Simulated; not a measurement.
# Si2Bi2Te: a trial structure relaxed, part 2 of 4

Aim: relax a trial structure of Si2Bi2Te and see where it ends.

DFT PBE, scalar-relativistic, plane waves, PAW. Earlier steps stand in the parts before.

## (4) Full relaxation

The end of the coarse run is made exact in the group found at a tolerance of 0.06 Å and reduced to its primitive cell.

The input, input.yaml:

```yaml
crystal:
  lattice:
    - [5.4160315448, 0.0, 0.0]
    - [-2.7080157724, 4.6904209055, 0.0]
    - [0.0, 0.0, 8.8014546652]
  atoms:
    - { symbol: Si, position: [0.0, 0.0, 0.8374084058] }
    - { symbol: Si, position: [0.0, 0.0, 0.5697300407] }
    - { symbol: Bi, position: [0.3333333333, 0.6666666667, 0.6793336433] }
    - { symbol: Bi, position: [0.6666666667, 0.3333333333, 0.6793336433] }
    - { symbol: Te, position: [0.0, 0.0, 0.1018632371] }
basis:
  ecutwfc: 420
kpoints:
  mp_grid: { grid: [12, 12, 4] }
hamiltonian:
  xc: pbe
scf:
  occupations: { method: gaussian, width: 0.1 }
output:
  forces: true
  stress: true
  eigenvalues: true
  write_density: true
  write_potential: true
  elf: true
  volumetric_format: npy
relax:
  adjacent_minimum: "off"
  f_tol: 0.01
  max_steps: 80
  cell: { stress_tol: 0.05 }
```

Started as:

```bash
dft run input.yaml --threads 1 --pin off --max-ram 2560MiB --backend cpu --events-out ev --progress --plain --runs-dir out
```

Standard output:

```text
Warning: RAYON_NUM_THREADS=1 ignored (pool sized by the plan → 1); use --threads N
Engine: dft, x86_64-unknown-linux-gnu
Pseudopotentials: kind: paw
Pseudopotential: Si, paw, valence charge 4, recommended cutoff 420 eV (normal), Si.paw
Pseudopotential: Bi, paw, valence charge 15, recommended cutoff 420 eV (normal), Bi.paw
Pseudopotential: Te, paw, valence charge 16, recommended cutoff 420 eV (normal), Te.paw
Functional definition: PBE
  parameter kappa = 0.804
  parameter beta = 0.06672455060314922
  exchange = pbe_x(kappa = kappa, mu = beta*pi^2/3)
  correlation = pbe_c(beta = beta)
Crystal: 5 atoms, lattice volume = 223.587 Å³
Basis set: ecut = 420 eV, 4343 PW (Γ), exchange–correlation on 80×80×120 points (8 copies of the dense FFT grid, shifted against one another)
Bands: 33, of which v1, the nominal top of the filled ones, is band 27 counted from 1 (26 counted from 0)
Symmetry: 12 space group operations
Space group: P6mm (ITA 183), of the structure as read, at distance tolerance 6.1e-5 Å
k-points: 57 of 576 (time reversal used)
Non-local potential: Si, projectors of the file, l = 0: 2, l = 1: 2, l = 2: 2
Non-local potential: Bi, projectors of the file, l = 0: 2, l = 1: 2, l = 2: 2, l = 3: 2
Non-local potential: Te, projectors of the file, l = 0: 2, l = 1: 2, l = 2: 2, l = 3: 2
PAW form: soft (Blöchl's): semilocal exchange-correlation on the pseudo side does not see the compensation charge
PAW one-centre angular grid: Si, 110 points (default); XC on 64 Gauss nodes
PAW one-centre angular grid: Bi, 590 points (default); XC on 64 Gauss nodes
PAW one-centre angular grid: Te, 590 points (default); XC on 64 Gauss nodes
Initial density: superposition of atomic densities (neutral atoms: chi_scale 0, normalization atom), corrected by the library's trained network
Initial wavefunctions: pseudopotential atomic-orbital guess
Functional: x = pbe(κ = 0.804, μ = 0.2195149727645171), c = pbe(β = 0.06672455060314922)
SCF iter   1: F=—  HF=-33041.424315 eV  |F-HF|=—  |Δ(HF+E_count)|=         —  Δρ=4.05e-3  dr2=3.01e-1  ethr=1.77e-3  ⟨swp⟩=7.3  Hψ=8701  notcnv=0
preconditioner: auto → LDOS  [metal: Δε(μ)=0.043 eV  Ē_g=6.976 eV  σ=0.100 eV  W_gap=0.24  n_scr=36 (ndim 8)  ℏωp=12.2 eV  f_vac=0.250  D(μ)=2.52/eV (n_scr^D=8)  β→1.0]
SCF iter   2: F=—  HF=-33041.378067 eV  |F-HF|=—  |Δ(HF+E_count)|=   4.62e-2  Δρ=2.78e-3  dr2=6.23e-2  ethr=5.58e-4  ⟨swp⟩=2.9  Hψ=2840  notcnv=0  defer=59
SCF iter   3: F=—  HF=-33041.370558 eV  |F-HF|=—  |Δ(HF+E_count)|=   7.51e-3  Δρ=1.33e-3  dr2=1.95e-2  ethr=1.15e-4  ⟨swp⟩=2.0  Hψ=3605  notcnv=0  defer=59
SCF iter   4: F=—  HF=-33041.367608 eV  |F-HF|=—  |Δ(HF+E_count)|=   2.95e-3  Δρ=3.35e-4  dr2=1.39e-3  ethr=3.61e-5  ⟨swp⟩=2.0  Hψ=2164  notcnv=0  defer=59
SCF iter   5: F=—  HF=-33041.367439 eV  |F-HF|=—  |Δ(HF+E_count)|=   1.69e-4  Δρ=1.09e-4  dr2=4.42e-5  ethr=2.57e-6  ⟨swp⟩=2.1  Hψ=2226  notcnv=0  defer=59
SCF iter   6: F=—  HF=-33041.367484 eV  |F-HF|=—  |Δ(HF+E_count)|=   4.54e-5  Δρ=3.96e-5  dr2=4.47e-6  ethr=8.18e-8  ⟨swp⟩=2.0  Hψ=3436  notcnv=0  defer=56
SCF iter   7: F=—  HF=-33041.367489 eV  |F-HF|=—  |Δ(HF+E_count)|=   4.35e-6  Δρ=1.25e-5  dr2=6.25e-7  ethr=8.28e-9  ⟨swp⟩=2.0  Hψ=3379  notcnv=0  defer=56
SCF iter   8: F=-33041.367489 eV  HF=-33041.367489 eV  |F-HF|=4.63e-9  |Δ(HF+E_count)|=   8.76e-8  Δρ=3.01e-6  dr2=4.16e-8  ethr=1.85e-10  ⟨swp⟩=17.5  Hψ=17219  notcnv=0
SCF 1 converged in 8 iterations: F = -33041.367489 eV  dr2 = 4.16e-8
relax step   1: F+E_penalty+E_count = -33041.36748860 eV  Δ(F+E_penalty+E_count) = +0.000e0 eV  max|allowed force component| = 1.977e-1 eV/Å  Δτ_max = 0.0000 Å  P = -0.117 GPa  Ω = 223.587 Å³  (8 SCF iters, dr2 threshold 1.00e-7 eV, accepted)
Crystal: 5 atoms, lattice volume = 221.057 Å³
Basis set: ecut = 420 eV, 4283 PW (Γ), exchange–correlation on 80×80×120 points (8 copies of the dense FFT grid, shifted against one another)
Initial density: handed on by an earlier stage of this run
Initial wavefunctions: those handed on with the density
iter 1 solved again at ethr=7.12e-6 eV; its pass at ethr=3.10e-3 eV (dr2=3.84e-3 eV) is discarded
SCF iter   1: F=—  HF=-33041.375330 eV  |F-HF|=—  |Δ(HF+E_count)|=         —  Δρ=1.09e-3  dr2=3.75e-3  ethr=7.12e-6  ⟨swp⟩=1.6  Hψ=11024  notcnv=0
preconditioner: auto → LDOS  [metal: Δε(μ)=0.013 eV  Ē_g=6.946 eV  σ=0.100 eV  W_gap=0.07  n_scr=34 (ndim 8)  ℏωp=12.2 eV  f_vac=0.241  D(μ)=2.92/eV (n_scr^D=22)  β→1.0]
SCF iter   2: F=—  HF=-33041.375283 eV  |F-HF|=—  |Δ(HF+E_count)|=   4.78e-5  Δρ=5.32e-4  dr2=2.36e-3  ethr=6.94e-6  ⟨swp⟩=2.0  Hψ=2513  notcnv=0
SCF iter   3: F=—  HF=-33041.374857 eV  |F-HF|=—  |Δ(HF+E_count)|=   4.26e-4  Δρ=2.11e-4  dr2=3.52e-4  ethr=4.37e-6  ⟨swp⟩=2.0  Hψ=2478  notcnv=0
SCF iter   4: F=—  HF=-33041.374857 eV  |F-HF|=—  |Δ(HF+E_count)|=   3.11e-7  Δρ=5.78e-5  dr2=1.63e-5  ethr=6.52e-7  ⟨swp⟩=2.0  Hψ=3422  notcnv=0
SCF iter   5: F=—  HF=-33041.374855 eV  |F-HF|=—  |Δ(HF+E_count)|=   2.54e-6  Δρ=1.60e-5  dr2=1.68e-6  ethr=3.03e-8  ⟨swp⟩=2.1  Hψ=3345  notcnv=0
SCF iter   6: F=-33041.374855 eV  HF=-33041.374855 eV  |F-HF|=5.14e-9  |Δ(HF+E_count)|=   4.47e-8  Δρ=4.85e-6  dr2=7.07e-8  ethr=9.26e-10  ⟨swp⟩=13.3  Hψ=16542  notcnv=0
SCF 2 converged in 6 iterations: F = -33041.374855 eV  dr2 = 7.07e-8
relax step   2: F+E_penalty+E_count = -33041.37485452 eV  Δ(F+E_penalty+E_count) = -7.366e-3 eV  max|allowed force component| = 3.028e-2 eV/Å  Δτ_max = 0.0435 Å  P = -0.131 GPa  Ω = 221.057 Å³  energy of the carried Pulay correction = +2.605e-4 eV  (6 SCF iters, dr2 threshold 5.00e-7 eV, accepted)
Crystal: 5 atoms, lattice volume = 210.343 Å³
Basis set: ecut = 420 eV, 4113 PW (Γ), exchange–correlation on 80×80×120 points (8 copies of the dense FFT grid, shifted against one another)
iter 1 solved again at ethr=6.98e-5 eV; its pass at ethr=3.10e-3 eV (dr2=3.77e-2 eV) is discarded
SCF iter   1: F=—  HF=-33041.406636 eV  |F-HF|=—  |Δ(HF+E_count)|=         —  Δρ=3.83e-3  dr2=3.78e-2  ethr=6.98e-5  ⟨swp⟩=1.4  Hψ=12040  notcnv=0
preconditioner: auto → LDOS  [metal: Δε(μ)=0.006 eV  Ē_g=6.997 eV  σ=0.100 eV  W_gap=0.04  n_scr=34 (ndim 8)  ℏωp=12.5 eV  f_vac=0.213  D(μ)=2.54/eV (n_scr^D=8)  β→1.0]
SCF iter   2: F=—  HF=-33041.405067 eV  |F-HF|=—  |Δ(HF+E_count)|=   1.57e-3  Δρ=1.63e-3  dr2=2.07e-2  ethr=6.98e-5  ⟨swp⟩=2.0  Hψ=2575  notcnv=0
SCF iter   3: F=—  HF=-33041.401697 eV  |F-HF|=—  |Δ(HF+E_count)|=   3.37e-3  Δρ=6.98e-4  dr2=4.13e-3  ethr=3.84e-5  ⟨swp⟩=2.0  Hψ=2436  notcnv=0
SCF iter   4: F=—  HF=-33041.401015 eV  |F-HF|=—  |Δ(HF+E_count)|=   6.82e-4  Δρ=1.81e-4  dr2=1.82e-4  ethr=7.66e-6  ⟨swp⟩=2.0  Hψ=2277  notcnv=0
SCF iter   5: F=—  HF=-33041.401063 eV  |F-HF|=—  |Δ(HF+E_count)|=   4.77e-5  Δρ=5.30e-5  dr2=1.46e-5  ethr=3.36e-7  ⟨swp⟩=2.1  Hψ=2627  notcnv=0
SCF iter   6: F=—  HF=-33041.401062 eV  |F-HF|=—  |Δ(HF+E_count)|=   6.63e-7  Δρ=1.60e-5  dr2=6.83e-7  ethr=2.71e-8  ⟨swp⟩=2.0  Hψ=3433  notcnv=0
SCF iter   7: F=-33041.401062 eV  HF=-33041.401062 eV  |F-HF|=2.74e-8  |Δ(HF+E_count)|=   2.43e-7  Δρ=4.74e-6  dr2=7.76e-8  ethr=7.57e-10  ⟨swp⟩=13.5  Hψ=16712  notcnv=0
SCF 3 converged in 7 iterations: F = -33041.401062 eV  dr2 = 7.76e-8
relax step   3: F+E_penalty+E_count = -33041.40106230 eV  Δ(F+E_penalty+E_count) = -2.621e-2 eV  max|allowed force component| = 2.466e-1 eV/Å  Δτ_max = 0.1569 Å  P = +0.053 GPa  Ω = 210.343 Å³  energy of the carried Pulay correction = +1.397e-3 eV  (7 SCF iters, dr2 threshold 4.09e-7 eV, accepted)
[... 12 lines left out ...]
relax step   4: F+E_penalty+E_count = -33041.41349377 eV  Δ(F+E_penalty+E_count) = -1.243e-2 eV  max|allowed force component| = 2.676e-1 eV/Å  Δτ_max = 0.1772 Å  P = +0.395 GPa  Ω = 199.203 Å³  energy of the carried Pulay correction = +2.641e-3 eV  (7 SCF iters, dr2 threshold 5.00e-7 eV, accepted)
[... 11 lines left out ...]
relax step   5: F+E_penalty+E_count = -33041.33972849 eV  Δ(F+E_penalty+E_count) = +7.377e-2 eV  max|allowed force component| = 1.058e0 eV/Å  Δτ_max = 0.0773 Å  P = -0.295 GPa  Ω = 202.287 Å³  energy of the carried Pulay correction = +2.290e-3 eV  (6 SCF iters, dr2 threshold 5.00e-7 eV, rejected (line search))
[... 15 lines left out ...]
relax step   6: F+E_penalty+E_count = -33041.42249356 eV  Δ(F+E_penalty+E_count) = -9.000e-3 eV  max|allowed force component| = 4.175e-2 eV/Å  Δτ_max = 0.0169 Å  P = +0.080 GPa  Ω = 199.876 Å³  energy of the carried Pulay correction = +2.564e-3 eV  (10 SCF iters, accepted)
[... 9 lines left out ...]
relax step   7: F+E_penalty+E_count = -33041.42285057 eV  Δ(F+E_penalty+E_count) = -3.570e-4 eV  max|allowed force component| = 5.587e-3 eV/Å  Δτ_max = 0.0109 Å  P = +0.009 GPa  Ω = 200.506 Å³  energy of the carried Pulay correction = +2.492e-3 eV  (5 SCF iters, dr2 threshold 1.09e-7 eV, accepted)
Basis set: ecut = 420 eV, 3861 PW (Γ), exchange–correlation on 80×80×108 points (8 copies of the dense FFT grid, shifted against one another)
Initial wavefunctions: pseudopotential atomic-orbital guess (no wavefunctions were taken with the density)
iter 1 solved again at ethr=3.98e-7 eV; its pass at ethr=3.10e-3 eV (dr2=2.15e-4 eV) is discarded
SCF iter   1: F=—  HF=-33041.420951 eV  |F-HF|=—  |Δ(HF+E_count)|=         —  Δρ=8.80e-5  dr2=2.69e-6  ethr=3.98e-7  ⟨swp⟩=3.7  Hψ=14133  notcnv=0
preconditioner: auto → LDOS  [metal: Δε(μ)=0.006 eV  Ē_g=7.005 eV  σ=0.100 eV  W_gap=0.03  n_scr=34 (ndim 8)  ℏωp=12.8 eV  f_vac=0.190  D(μ)=2.92/eV (n_scr^D=22)  β→1.0]
SCF iter   2: F=—  HF=-33041.421049 eV  |F-HF|=—  |Δ(HF+E_count)|=   9.76e-5  Δρ=1.79e-5  dr2=4.89e-7  ethr=4.98e-9  ⟨swp⟩=2.1  Hψ=3445  notcnv=0
SCF iter   3: F=—  HF=-33041.421049 eV  |F-HF|=—  |Δ(HF+E_count)|=   2.21e-7  Δρ=5.26e-6  dr2=7.77e-8  ethr=9.05e-10  ⟨swp⟩=2.0  Hψ=3432  notcnv=0
SCF iter   4: F=—  HF=-33041.421049 eV  |F-HF|=—  |Δ(HF+E_count)|=   2.27e-8  Δρ=1.32e-6  dr2=6.32e-9  ethr=1.44e-10  ⟨swp⟩=2.0  Hψ=3435  notcnv=0
SCF iter   5: F=—  HF=-33041.421049 eV  |F-HF|=—  |Δ(HF+E_count)|=   1.45e-9  Δρ=4.90e-7  dr2=1.31e-9  ethr=1.17e-11  ⟨swp⟩=2.0  Hψ=3438  notcnv=0
SCF iter   6: F=—  HF=-33041.421049 eV  |F-HF|=—  |Δ(HF+E_count)|=  6.55e-11  Δρ=1.92e-7  dr2=1.36e-10  ethr=2.43e-12  ⟨swp⟩=2.0  Hψ=2301  notcnv=0
SCF iter   7: F=-33041.421049 eV  HF=-33041.421049 eV  |F-HF|=7.28e-12  |Δ(HF+E_count)|=  2.18e-11  Δρ=5.45e-8  dr2=1.34e-11  ethr=1.00e-12  ⟨swp⟩=8.4  Hψ=11202  notcnv=0
SCF 8 converged in 7 iterations: F = -33041.421049 eV  dr2 = 1.34e-11
relax step   8: F+E_penalty+E_count = -33041.42104857 eV  Δ(F+E_penalty+E_count) = +1.802e-3 eV  max|allowed force component| = 5.290e-3 eV/Å  Δτ_max = 0.0000 Å  P = +0.004 GPa  Ω = 200.506 Å³  stress off target by 1.44e-2 GPa  SCF on the basis re-selected at this cell (its energy is not comparable with the rows above)  (7 SCF iters)
basis re-selected at this cell: Δ(F+E_penalty+E_count) = +1.802e-3 eV, ΔP = -0.005 GPa vs the last step (what re-selecting the basis moved, of the pressure what is left beyond the Pulay correction that the steps carried, after the strain that the cell walked since its last selection, with what the two solves' SCF thresholds leave and, on support functions, any second-order correction that the steps lacked; it is no measure of the basis error at this ecutwfc). The dense FFT grid was sized anew with the basis: this SCF ran on 40×40×54 points, the steps before it on 40×40×60, so part of this shift can come from that change (see relax.cell in the input reference). This SCF's stress stands 1.44e-2 GPa from its target on what of the cell is left free (relax.cell.stress_tol is 5.00e-2 GPa) and its largest allowed force component is 5.29e-3 eV/Å (relax.f_tol is 1.00e-2 eV/Å): within both
SCF converged after 7 iterations
Free energy (F): -33041.421049 eV
Harris-Foulkes:  -33041.421049 eV  (|F-HF|=7.28e-12)
Internal energy: -33041.406437 eV  (E = F + TS)
E sigma→0 (E₀):  -33041.413743 eV
Entropy (-TS):   -0.014611 eV (-2.922 meV/atom)
Fermi energy:    4.633727 eV
--- Per-component energies (eV) ---
  E_band       = -688.974062
  E_kinetic    = 857.738820
  E_local      = -6227.905068  (includes V_loc(G=0)·N_el)
  E_nonlocal   = 862.020283
  E_hartree    = 2627.708944
  E_xc         = -533.413245
  E_vxc        = -480.557778  (∫ρ·V_xc dr)
  E_paw        = -27012.655683  (= ΣΔE_a)
  E_vpaw       = -955.687063  (= ΣTr[D̂ρ^β])
  E_aug_tail   = -0.001057  (compensation charges beyond the density's cutoff)
  E_ewald      = -3614.899432
  E_smearing   = -0.014611  (= −TS)
  E_closure    = -0.000000  (closes the sum)
  Σ components = -33041.421049   (vs F -33041.421049, Δ=0.00e0)
--- Forces (eV/Å), atoms counted from 1 ---
  atom   1  Si     0.00000000     0.00000000     0.00156581
  atom   2  Si    -0.00000000     0.00000000    -0.00370626
  atom   3  Bi    -0.00000000     0.00000000     0.00371526
  atom   4  Bi     0.00000000    -0.00000000     0.00371526
  atom   5  Te     0.00000000     0.00000000    -0.00528961
  max |Σ_I F_I| component: 4.70e-7 eV/Å
--- Stress (GPa, compression-positive) ---
        0.013394       0.000000       0.000000
       -0.000000       0.013394      -0.000000
        0.000000       0.000000      -0.014386
  P = ⅓ Tr σ = 0.0041 GPa (0.041 kbar)
--- Band table (eV; the first three rows and the last of 57) ---
  k-point 0: bands = ["-31.5660", "-31.4764", "-31.4764", "-31.3167", "-31.3167", "-18.3787", "-18.3787", "-18.3339", "-18.2863", "-18.2863", "-18.2502", "-18.2502", "-18.1928", "-18.1928", "-18.1486", "-8.1736", "-6.1158", "-3.9472", "-2.6814", "-1.7504", "1.7675", "1.7675", "1.8212", "1.8212", "2.4299", "3.9618", "3.9618", "4.3854", "5.7098", "5.8978", "5.8978", "6.2668", "8.4700"]
  k-point 1: bands = ["-31.5660", "-31.4764", "-31.4764", "-31.3167", "-31.3167", "-18.3787", "-18.3787", "-18.3339", "-18.2864", "-18.2864", "-18.2502", "-18.2502", "-18.1928", "-18.1928", "-18.1487", "-8.1655", "-6.1402", "-3.9472", "-2.8738", "-1.2430", "1.6927", "1.7681", "1.7681", "1.8585", "1.8585", "3.7596", "3.7596", "4.1982", "6.2581", "6.2604", "6.2604", "6.8172", "8.8681"]
  k-point 2: bands = ["-31.5660", "-31.4764", "-31.4764", "-31.3167", "-31.3167", "-18.3787", "-18.3787", "-18.3339", "-18.2863", "-18.2863", "-18.2502", "-18.2502", "-18.1928", "-18.1928", "-18.1486", "-8.1572", "-6.1647", "-3.9471", "-2.9944", "-0.6095", "0.8660", "1.7686", "1.7686", "1.8997", "1.8997", "3.5874", "3.5874", "4.1178", "6.2495", "6.6379", "6.6379", "8.1320", "9.3847"]
  k-point 56: bands = ["-31.5660", "-31.4764", "-31.4764", "-31.3167", "-31.3167", "-18.4862", "-18.3795", "-18.3795", "-18.2988", "-18.2402", "-18.2402", "-18.1810", "-18.1736", "-18.1736", "-18.1355", "-6.3703", "-6.3703", "-6.1903", "-4.5252", "-0.2262", "1.0487", "2.3273", "2.3273", "2.7464", "2.7464", "2.7567", "4.2854", "4.2854", "7.2427", "7.2427", "8.0214", "8.0214", "8.2865"]
--- Relaxed structure (7 steps of the walk, 6 accepted, 1 SCFs on fresh bases) ---
  F+E_penalty+E_count = -33041.42104857 eV   max|allowed force component| = 5.290e-3 eV/Å   (the final SCF, on the basis selected at the relaxed cell)
  cell:  # Å, volume = 200.5061 Å³
    - [5.405303931699845, 3.20803642165959e-33, 0.0]
    - [-2.7026519658499226, 4.681130520027972, 0.0]
    - [0.0, 0.0, 7.92422520163349]
  atoms:
    - { symbol: Si, position: [-1.2123503540644026e-35, -5.269484647742676e-35, 0.8455321847377301] }
    - { symbol: Si, position: [-1.1268067721205277e-35, -5.098397483854926e-35, 0.5479722716734827] }
    - { symbol: Bi, position: [0.3333333333333333, 0.6666666666666667, 0.6654284230669398] }
    - { symbol: Bi, position: [0.6666666666666667, 0.33333333333333337, 0.6654284230669398] }
    - { symbol: Te, position: [-2.6665912471102706e-35, -8.177966433834412e-35, 0.1433076676549072] }
```

Wall time 10 min (1 thread of Intel Xeon at 2.50GHz (Skylake/Cascade Lake), shared host); peak memory 0.68 GiB.

The steps of the relaxation:

```
step  energy from step 1 (eV/cell)  largest force component (eV/Å)  pressure (GPa)  volume (Å³)
   1                        0.0000                          0.1977           -0.12       223.59
   2                       -0.0074                          0.0303           -0.13       221.06
   3                       -0.0336                          0.2466            0.05       210.34
   4                       -0.0460                          0.2676            0.40       199.20
   5                        0.0278                          1.0579           -0.30       202.29
   6                       -0.0550                          0.0418            0.08       199.88
   7                       -0.0554                          0.0056            0.01       200.51
   8                       -0.0536                          0.0053            0.00       200.51
```

Step 1 is the start. Step 8 repeats the geometry before it on a plane-wave basis chosen anew for that cell, so its energy need not be comparable with the rows above. Step 5 was tried and not accepted.

|  | before | after | change |
| --- | --- | --- | --- |
| a (Å) | 5.416 | 5.405 | -0.2 % |
| b (Å) | 5.416 | 5.405 | -0.2 % |
| c (Å) | 8.801 | 7.924 | -10.0 % |
| volume (Å³/atom) | 44.72 | 40.10 | -10.3 % |
| shortest distance (Å) | 2.328 | 2.358 | +1.3 % |
| space group (0.01 Å) | P6mm | P6mm | same |

The run keeps the 12 symmetry operations of the start, so it could not have lowered the symmetry.

Density in a lattice plane of the grid's cell (edges 5.41 and 7.92 Å, at 1.000 of the third edge), which holds Si and Te.

Values in e/Å³, 12 rows by 8 columns:
```
 0.41  0.36  0.10  0.03  0.02  0.03  0.10  0.36
 0.06  0.31  0.13  0.06  0.06  0.06  0.13  0.31
 0.54  0.36  0.13  0.12  0.16  0.12  0.13  0.36
 0.50  0.30  0.13  0.16  0.23  0.16  0.13  0.30
 0.13  0.34  0.16  0.13  0.16  0.13  0.16  0.34
 0.21  0.37  0.13  0.06  0.06  0.06  0.13  0.37
 0.29  0.18  0.05  0.02  0.02  0.02  0.05  0.18
 0.18  0.11  0.04  0.01  0.01  0.01  0.04  0.11
 0.95  0.46  0.10  0.02  0.01  0.02  0.10  0.46
14.95  2.43  0.21  0.03  0.01  0.03  0.21  2.43
 7.27  1.21  0.18  0.03  0.01  0.03  0.18  1.21
 0.66  0.38  0.10  0.02  0.01  0.02  0.10  0.38
```
Columns run along the first of these edges and rows up along the second, over one cell in 8 and 12 even steps from the bottom left corner. Atoms in the plane (fractional): Si at (1.00, 0.85), Si at (1.00, 0.55), Te at (1.00, 0.14).

ELF in the same plane.

Values, 12 rows by 8 columns:
```
0.58 0.74 0.45 0.08 0.05 0.08 0.45 0.74
0.62 0.58 0.47 0.17 0.21 0.17 0.47 0.58
0.85 0.79 0.31 0.24 0.31 0.24 0.31 0.79
0.81 0.63 0.24 0.25 0.32 0.25 0.24 0.63
0.42 0.62 0.45 0.26 0.30 0.26 0.45 0.62
0.75 0.85 0.58 0.19 0.21 0.19 0.58 0.85
0.85 0.73 0.27 0.06 0.06 0.06 0.27 0.73
0.32 0.25 0.10 0.02 0.01 0.02 0.10 0.25
0.49 0.59 0.70 0.20 0.01 0.20 0.70 0.59
0.04 0.37 0.80 0.44 0.01 0.44 0.80 0.37
0.09 0.42 0.72 0.32 0.01 0.32 0.72 0.42
0.60 0.66 0.50 0.09 0.01 0.09 0.50 0.66
```
Columns run along the first of these edges and rows up along the second, over one cell in 8 and 12 even steps from the bottom left corner. Atoms in the plane (fractional): Si at (1.00, 0.85), Si at (1.00, 0.55), Te at (1.00, 0.14).

Both are smooth fields of the valence electrons: close to the nuclei they are not physical.

Outside the cores ELF peaks at 0.90 in the shell around Si, 0.9 Å from Si; 0.89 on the Si–Si line, 1.0 Å from Si; 0.81 on the Si–Te line, 0.9 Å from Si.

## (5) Variant: mp_grid.grid [15, 15, 5]

The input, input.yaml:

```yaml
crystal:
  lattice:
    - [5.4053039317, 0.0, 0.0]
    - [-2.7026519658, 4.68113052, 0.0]
    - [0.0, 0.0, 7.9242252016]
  atoms:
    - { symbol: Si, position: [0.0, 0.0, 0.8455321847] }
    - { symbol: Si, position: [0.0, 0.0, 0.5479722717] }
    - { symbol: Bi, position: [0.3333333333, 0.6666666667, 0.6654284231] }
    - { symbol: Bi, position: [0.6666666667, 0.3333333333, 0.6654284231] }
    - { symbol: Te, position: [0.0, 0.0, 0.1433076677] }
basis:
  ecutwfc: 420
kpoints:
  mp_grid: { grid: [15, 15, 5] }
hamiltonian:
  xc: pbe
scf:
  occupations: { method: gaussian, width: 0.1 }
output:
  forces: true
  eigenvalues: true
  stress: true
```

Started as:

```bash
dft run input.yaml --threads 1 --pin off --max-ram 2560MiB --backend cpu --events-out ev --progress --plain --runs-dir out
```

Standard output, shortened:

```text
Warning: RAYON_NUM_THREADS=1 ignored (pool sized by the plan → 1); use --threads N
[...]
[... 5 set-up lines as earlier in the session ...]
[...]
Crystal: 5 atoms, lattice volume = 200.506 Å³
[...]
  atom   2  Si    -0.00000000    -0.00000000     0.02470289
  atom   3  Bi     0.00000000     0.00000000     0.00525537
  atom   4  Bi    -0.00000000     0.00000000     0.00525537
  atom   5  Te     0.00000000    -0.00000000     0.06195529
[...]
--- Stress (GPa, compression-positive) ---
        0.254291      -0.000000       0.000000
       -0.000000       0.254291       0.000000
        0.000000       0.000000      -0.143409
  P = ⅓ Tr σ = 0.1217 GPa (1.217 kbar)
--- Band table (eV; the first three rows and the last of 81) ---
[...]
```

It took 81 s on 1 thread of Intel Xeon at 2.50GHz (Skylake/Cascade Lake), shared host; peak memory 0.7 GiB.

| run | ending | energy change | pressure (GPa) | gap (eV) | force (eV/Å) | cycles | time |
| --- | --- | --- | --- | --- | --- | --- | --- |
| step 4 | converged | 0 | 0.0 | 0.00 | 0.01 | - | 10 min |
| variant | converged | +2.4 meV/atom | 0.1 | 0.00 | 0.10 | 8 | 81 s |

Changing the k-point mesh moves the energy by +2.4 meV/atom, and the largest force goes from 0.01 to 0.10 eV/Å. Sampling errors of the energy have no fixed sign.

(Part 2 of 4 ends here.)
